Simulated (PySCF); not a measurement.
# U-revPBE/cc-pVDZ run of C2H5GeSi (SMILES [SiH2]C#[C][GeH3])

Aim: the vertical ionisation energy of C2H5GeSi at U-revPBE/cc-pVDZ, from 2 runs. The job is set up through a Python script.

The results are computed with PySCF 2.14.0.

1 further run of the same task is left out (set aside as unsound or not needed).

### Step 1. The molecule

C2H5GeSi has 9 atoms, charge 0, and is taken as a doublet. SMILES: `[SiH2]C#[C][GeH3]`. The shape is that of a PBE0-D4/def2-TZVP optimisation.

Bond lengths: Si1–C2 1.801 Å, C2–C3 1.218 Å, C3–Ge4 1.901 Å, Si1–H5 1.484 Å, Si1–H6 1.484 Å, Ge4–H7 1.533 Å, Ge4–H8 1.533 Å, Ge4–H9 1.533 Å. Some angles: Si1–C2–C3 174.7°, C2–C3–Ge4 179.2°, C2–Si1–H5 111.7°, C2–Si1–H6 111.7°, C3–Ge4–H7 108.6°, C3–Ge4–H8 108.5°, C3–Ge4–H9 108.5°, H5–Si1–H6 112.4°, H7–Ge4–H8 110.3°, H7–Ge4–H9 110.3°.

### Step 2. A single-point energy at U-revPBE/cc-pVDZ

The input, job.py:

```python
# [SiH2]C#[C][GeH3]
from pyscf import gto, dft

mol = gto.M(
    atom='''
Si     0.082100     2.336500    -1.455900
C      0.032400     0.807000    -0.505500
C      0.108500    -0.236500     0.118500
Ge     0.202100    -1.863500     1.097100
H     -0.734500     2.241800    -2.691100
H     -0.281900     3.510600    -0.624700
H      1.629300    -2.414600     0.994600
H     -0.796600    -2.855500     0.490500
H     -0.152800    -1.572100     2.559500
''',
    spin=1,
    max_memory=1860,
    charge=0,
    verbose=3,
    basis='cc-pvdz',
)

ks = dft.UKS(mol)
ks.xc = 'revpbe'
ks.conv_tol = 1e-10
ks.grids.level = 5
ks.kernel()
if not ks.converged:
    ks = ks.newton().run(ks.mo_coeff, ks.mo_occ)

energy = ks.e_tot
print('E = %.10f Eh' % energy)
```

Run with:

```sh
OMP_NUM_THREADS=1 python job.py
```

Log:

```text
converged SCF energy = -2445.32521467864  <S^2> = 0.7548618  2S+1 = 2.0048559
E = -2445.3252146786 Eh
```

It took 39 s on 1 thread of Intel Xeon 6975P-C (Granite Rapids), shared host; peak memory 0.53 GiB.

### Step 3. The singlet cation, same level

The input, start.xyz:

```xyz
9
C2H5GeSi
Si     0.082100     2.336500    -1.455900
C      0.032400     0.807000    -0.505500
C      0.108500    -0.236500     0.118500
Ge     0.202100    -1.863500     1.097100
H     -0.734500     2.241800    -2.691100
H     -0.281900     3.510600    -0.624700
H      1.629300    -2.414600     0.994600
H     -0.796600    -2.855500     0.490500
H     -0.152800    -1.572100     2.559500
```

The input, input.py:

```python
from pyscf import gto, dft

mol = gto.Mole()
mol.atom = 'start.xyz'
mol.verbose = 3
mol.charge = 1
mol.max_memory = 1860
mol.basis = 'cc-pvdz'
mol.build()

mf = dft.RKS(mol, xc='revpbe')
mf.grids.level = 5
mf.conv_tol = 1e-10
mf.kernel()
if not mf.converged:
    mf = mf.newton().run(mf.mo_coeff, mf.mo_occ)

energy = mf.e_tot
print('E = %.10f Eh' % energy)
```

Run with:

```sh
OMP_NUM_THREADS=1 python input.py
```

Log:

```text
converged SCF energy = -2445.0372752366
E = -2445.0372752366 Eh
```

Run time: 25 s. Hardware: 1 thread of Intel Xeon 6975P-C (Granite Rapids), shared host; peak memory 0.5 GiB.

### Step 4. Summary of results

At U-revPBE/cc-pVDZ:

| quantity | value |
| --- | --- |
| doublet C2H5GeSi: total energy | -2445.32521 Eh |
| doublet C2H5GeSi: dipole moment | 0.63 D |
| doublet C2H5GeSi: HOMO energy (highest over α and β) | -4.98 eV |
| doublet C2H5GeSi: LUMO energy (lowest over α and β) | -3.39 eV |
| doublet C2H5GeSi: ⟨S²⟩ | 0.755 |
| singlet cation: total energy | -2445.03728 Eh |
| singlet cation: HOMO energy | -11.99 eV |
| singlet cation: LUMO energy | -10.48 eV |
| singlet cation: HOMO–LUMO gap | 1.52 eV |
| vertical ionisation energy (to the singlet cation) | 7.835 eV |

In words: The vertical ionisation energy comes to 7.84 eV (756 kJ/mol). Only the singlet of the ionised species was computed; a triplet could lie lower. Mulliken charges (doublet C2H5GeSi) run from -0.09 on C3 to +0.20 on Ge4; they depend strongly on the basis.
